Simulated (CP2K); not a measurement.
# HfHOF3 (SMILES [OH][Hf]([F])([F])[F]): GFN0-xTB

What is the energy difference between two shapes of HfHOF3 at GFN0-xTB? 

Program for the calculation: CP2K 2026.2.

6 further runs of the same task are left out: 2 that didn't finish, 4 set aside as unsound or not needed.

## 1. The molecule

HfHOF3: 6 atoms, total charge 0, spin state singlet. As SMILES, `[OH][Hf]([F])([F])[F]`. Geometry: relaxed at PBE0-D4/def2-TZVP.

Bond lengths: O1–Hf2 1.901 Å, Hf2–F3 1.906 Å, Hf2–F4 1.906 Å, Hf2–F5 1.906 Å, O1–H6 0.951 Å. Angles: O1–Hf2–F3 110.1°, O1–Hf2–F4 110.0°, O1–Hf2–F5 110.1°, F3–Hf2–F4 108.9°, F3–Hf2–F5 108.8°, F4–Hf2–F5 108.9°, Hf2–O1–H6 179.1°.

## 2. Energy and forces at GFN0-xTB

qs.inp

```
&GLOBAL
   PROJECT qs
   RUN_TYPE ENERGY_FORCE
   PRINT_LEVEL MEDIUM
&END GLOBAL

&FORCE_EVAL
   METHOD QS
   &DFT
      CHARGE 0
      MULTIPLICITY 1
      &QS
         METHOD XTB
         EPS_DEFAULT 1.0E-10
         &XTB
            GFN_TYPE 0
            CHECK_ATOMIC_CHARGES F
         &END XTB
      &END QS
      # cluster boundary conditions
      &POISSON
         PERIODIC NONE
         POISSON_SOLVER ANALYTIC
      &END POISSON
      # self-consistent field
      &SCF
         SCF_GUESS ATOMIC
         EPS_SCF 1.0E-07
         MAX_SCF 150
         ADDED_MOS 2
         &DIAGONALIZATION
            ALGORITHM STANDARD
         &END DIAGONALIZATION
         &MIXING
            METHOD DIRECT_P_MIXING
            ALPHA 0.4
         &END MIXING
         &SMEAR ON
            METHOD FERMI_DIRAC
            ELECTRONIC_TEMPERATURE [K] 300
         &END SMEAR
      &END SCF
      # extra output
      &PRINT
         &MOMENTS
            PERIODIC F
            REFERENCE COM
            MAX_MOMENT 1
         &END MOMENTS
         &MO ON
            ENERGIES T
            OCCUPATION_NUMBERS T
            NDIGITS 6
            &EACH
               QS_SCF 0
            &END EACH
            ADD_LAST NUMERIC
         &END MO
         &HIRSHFELD OFF
         &END HIRSHFELD
      &END PRINT
   &END DFT
   &SUBSYS
      &CELL
         ABC [angstrom] 19.2 18.5 19
         PERIODIC NONE
      &END CELL
      &COORD
         O      8.668400     9.906900    10.429450
         Hf     9.993500     9.124000     9.313550
         F     11.185700     8.064000    10.356950
         F      9.169400     8.013800     8.000950
         F     10.992900    10.486200     8.430350
         H      8.014300    10.297700    10.999050
      &END COORD
   &END SUBSYS
   # extra output
   &PRINT
      &FORCES ON
      &END FORCES
   &END PRINT
&END FORCE_EVAL
```

Launch:

```console
$ OMP_NUM_THREADS=1 cp2k.psmp -i qs.inp > qs.out 2>&1
```

Output:

```text
CP2K| version string:                                       CP2K version 2026.2
[...]
 GLOBAL| Method name                                                        CP2K
[...]
 GLOBAL| Run type                                                   ENERGY_FORCE
[...]
                             - Atoms:                                          6
[...]
                             - Spherical basis functions:                     27
[...]
 Number of electrons:                                                         32
[...]
  Fermi energy:                                                -0.32075102699933
[...]
 TB_DIPOLE| Moment [Debye]         -1.06436673       0.63192642       0.91196204
 TB_DIPOLE| Derivative [a.u.]       0.00000000       0.00000000       0.00000000
[...]
 ENERGY| Total FORCE_EVAL ( QS ) energy [hartree]            -17.471345601186492
 FORCES| Atomic forces [hartree/bohr]
 FORCES|   Atom     x               y               z               |f|
 FORCES|      1  1.71242412E-02 -1.01551134E-02 -1.45832045E-02   2.46786510E-02
 FORCES|      2 -1.09732084E-02  6.47495980E-03  9.12618156E-03   1.56723833E-02
 FORCES|      3  5.30303990E-03 -5.25504039E-03  7.77318877E-03   1.07777616E-02
 FORCES|      4 -6.72224673E-03 -5.52249621E-03 -6.25919842E-03   1.07174685E-02
 FORCES|      5  4.12431321E-03  9.18020649E-03 -3.70960103E-03   1.07260100E-02
 FORCES|      6 -8.85613916E-03  5.27748366E-03  7.65263358E-03   1.28392303E-02
 FORCES| Sum    -5.55111512E-17 -1.56125113E-17 -1.73472348E-18
 FORCES| Total atomic force                                       5.76909671E-17
[...]
```

Wall time 0.99 s (1 thread of Intel Xeon Platinum 8259CL at 2.50GHz (Skylake/Cascade Lake), shared host); peak memory 0.19 GiB.

## 3. The distorted shape, same level

run.inp

```
&GLOBAL
 PROJECT run
 RUN_TYPE ENERGY_FORCE
 PRINT_LEVEL MEDIUM
&END

&FORCE_EVAL
 METHOD Quickstep
 &DFT
  CHARGE 0
  MULTIPLICITY 1
  &QS
   METHOD XTB
   EPS_DEFAULT 1.0E-10
   &XTB
    GFN_TYPE 0
    CHECK_ATOMIC_CHARGES F
   &END
  &END
  &POISSON
   PERIODIC NONE
   POISSON_SOLVER ANALYTIC
  &END
  &SCF
   SCF_GUESS ATOMIC
   EPS_SCF 1.0E-07
   MAX_SCF 150
   ADDED_MOS 2
   &DIAGONALIZATION
    ALGORITHM STANDARD
   &END
   &MIXING
    METHOD DIRECT_P_MIXING
    ALPHA 0.4
   &END
   &SMEAR ON
    METHOD FERMI_DIRAC
    ELECTRONIC_TEMPERATURE [K] 300
   &END
  &END
  &PRINT
   &MOMENTS
    PERIODIC F
    REFERENCE COM
    MAX_MOMENT 1
   &END
   &MO ON
    ENERGIES T
    OCCUPATION_NUMBERS T
    NDIGITS 6
    &EACH
     QS_SCF 0
    &END
    ADD_LAST NUMERIC
   &END
   &HIRSHFELD OFF
   &END
  &END
 &END
 &SUBSYS
  &CELL
   ABC [angstrom] 19.1 18.6 19
   PERIODIC NONE
  &END
  &COORD
   O      8.558010     9.999407    10.471404
   Hf     9.959844     9.167879     9.227746
   F     11.107355     8.147544    10.383056
   F      9.129558     8.017218     7.995198
   F     10.953104    10.582782     8.432818
   H      7.992646    10.312133    11.004802
  &END
 &END
 &PRINT
  &FORCES ON
  &END
 &END
&END
```

Launch:

```console
$ OMP_NUM_THREADS=1 cp2k.psmp run.inp > run.out
```

Output:

```text
CP2K| version string:                                       CP2K version 2026.2
[...]
 GLOBAL| Method name                                                        CP2K
[...]
 GLOBAL| Run type                                                   ENERGY_FORCE
[...]
                             - Atoms:                                          6
[...]
                             - Spherical basis functions:                     27
[...]
 Number of electrons:                                                         32
[...]
  Fermi energy:                                                -0.32419239062077
[...]
 TB_DIPOLE| Moment [Debye]         -0.14279198      -0.03442615      -0.81041640
 TB_DIPOLE| Derivative [a.u.]       0.00000000       0.00000000       0.00000000
[...]
 ENERGY| Total FORCE_EVAL ( QS ) energy [hartree]            -17.448894287303204
 FORCES| Atomic forces [hartree/bohr]
 FORCES|   Atom     x               y               z               |f|
 FORCES|      1  1.33139516E-01 -7.43407230E-02 -1.25497986E-01   1.97490299E-01
 FORCES|      2 -1.13089670E-02  1.20673516E-02  2.39585859E-02   2.91123264E-02
 FORCES|      3  2.96596142E-03 -3.03766860E-03  4.85361489E-03   6.44840563E-03
 FORCES|      4 -9.81219342E-03 -1.04196599E-02 -1.16729238E-02   1.84690444E-02
 FORCES|      5  4.61354576E-03  9.54218745E-03 -4.43331993E-03   1.14887976E-02
 FORCES|      6 -1.19597862E-01  6.61885124E-02  1.12792029E-01   1.77219101E-01
 FORCES| Sum     4.16333634E-17  1.38777878E-17  5.55111512E-17
 FORCES| Total atomic force                                       7.07631108E-17
[...]
```

Wall time 1 s (1 thread of Intel Xeon Platinum 8259CL at 2.50GHz (Skylake/Cascade Lake), shared host); peak memory 0.19 GiB.

## 4. Results

At GFN0-xTB:

| quantity | value |
| --- | --- |
| first shape: total energy | -17.47135 Eh |
| first shape: dipole moment (from atomic charges alone) | 1.54 D |
| first shape: HOMO energy | -11.74 eV |
| first shape: LUMO energy | -7.83 eV |
| first shape: HOMO–LUMO gap | 3.90 eV |
| first shape: dispersion energy | -2.46 kJ/mol |
| first shape: largest force on an atom | 1.269 eV/Å |
| distorted shape: total energy | -17.44889 Eh |
| distorted shape: dipole moment (from atomic charges alone) | 0.82 D |
| distorted shape: HOMO energy | -11.71 eV |
| distorted shape: LUMO energy | -7.93 eV |
| distorted shape: HOMO–LUMO gap | 3.78 eV |
| distorted shape: dispersion energy | -2.44 kJ/mol |
| distorted shape: largest force on an atom | 10.155 eV/Å |
| energy change with the atoms displaced | 0.611 eV |

In words: With the atoms displaced the energy rises by 0.61 eV (14.1 kcal/mol). The first shape isn't relaxed at this level, so the change isn't measured from a minimum. The largest force (first shape) is 1.27 eV/Å: the shape isn't a stationary point for this species at this level. The dipole (first shape) comes from point charges on the atoms alone, without atomic dipoles, so it is partial. The dipole (distorted shape) comes from point charges on the atoms alone, without atomic dipoles, so it is partial.
